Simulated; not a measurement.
# HfTe2: the cost of one run

Computed with an electronic-structure code (DFT PBE+D3(BJ), scalar-relativistic, plane waves, PAW, unless a step's input says otherwise).

## 1. The structure to begin with

Symmetry: P-6m2, No. 187, hexagonal system. The conventional cell has a = 3.900 Å, b = 3.900 Å, c = 45.663 Å, α = 90.00°, β = 90.00°, γ = 120.00°. Hf (site symmetry 3m) has 6 Te at 2.87 to 2.88 Å in its first shell of neighbours. Te (site symmetry 3m) has 3 Hf at 2.87 Å in its first shell of neighbours. Around Te (site symmetry 3m) lie 3 Hf at 2.88 Å.

As a file:

```cif
data_structure
_symmetry_space_group_name_H-M 'P-6m2'
_symmetry_Int_Tables_number 187
_cell_length_a 3.9002
_cell_length_b 3.9002
_cell_length_c 45.6628
_cell_angle_alpha 90.000
_cell_angle_beta 90.000
_cell_angle_gamma 120.000
_cell_volume 601.54
loop_
_atom_site_label
_atom_site_type_symbol
_atom_site_symmetry_multiplicity
_atom_site_Wyckoff_symbol
_atom_site_fract_x
_atom_site_fract_y
_atom_site_fract_z
_atom_site_occupancy
Hf1 Hf 2 g 0.00000 0.00000 0.91950 1
Te1 Te 2 i 0.66667 0.33333 0.95863 1
Te2 Te 2 h 0.33333 0.66667 0.88009 1
```

The cell was relaxed beforehand at this level, from a generated guess; it needn't be the stable form of this composition. At a tolerance of 0.05 Å it has layer group p-6m2 (No. 78); it has 2.20 Å²/atom, an uncorrected energy of -0.71 eV/atom over the elements.

It is a sheet, periodic along a and b, with vacuum along c; volumes and pressures of the box carry no meaning, and space groups named for it are those of the box.

## 2. Bands, states and charges

input.yaml

```yaml
crystal:
  lattice:
    - [3.9001773688, 2.887e-07, 0.0]
    - [-1.9500889344, 3.3776525363, 0.0]
    - [0.0, 0.0, 45.662846]
  atoms:
    - { symbol: Hf, position: [0.0, 0.0, 0.1822993333] }
    - { symbol: Hf, position: [0.0, 0.0, 0.3432923333] }
    - { symbol: Te, position: [0.6666666667, 0.3333333333, 0.2214238333] }
    - { symbol: Te, position: [0.3333333333, 0.6666666667, 0.1428898333] }
    - { symbol: Te, position: [0.3333333333, 0.6666666667, 0.3827018333] }
    - { symbol: Te, position: [0.6666666667, 0.3333333333, 0.3041678333] }
  periodic: [true, true, false]
basis:
  ecutwfc: 420
kpoints:
  mp_grid: { grid: [12, 12, 1] }
  band_path:
    path:
      - [0.0, 0.0, 0.0]
      - [0.5, 0.0, 0.0]
      - [0.33333333, 0.33333333, 0.0]
      - [0.0, 0.0, 0.0]
    npoints: 14
hamiltonian:
  xc: pbe
  dispersion: d3bj
scf:
  occupations: { method: gaussian, width: 0.1 }
  n_extra_bands: 15
output:
  forces: true
  stress: true
  eigenvalues: true
  populations: true
  dos: { projected: true, de: 0.02, nscf_kmesh: { grid: [15, 15, 1] } }
  bader: true
  write_density: true
  write_potential: true
  elf: true
  volumetric_format: npy
```

The run is started by

```console
$ dft run input.yaml --threads 4 --pin off --max-ram 8192MiB --backend cpu --events-out ev --progress --plain --runs-dir out
```

**Question.** How long does this run take on 4 threads of Intel Xeon Platinum 8488C (Sapphire Rapids), shared host, and how much memory does it need?

About 81 s, with a peak of 2.1 GiB.
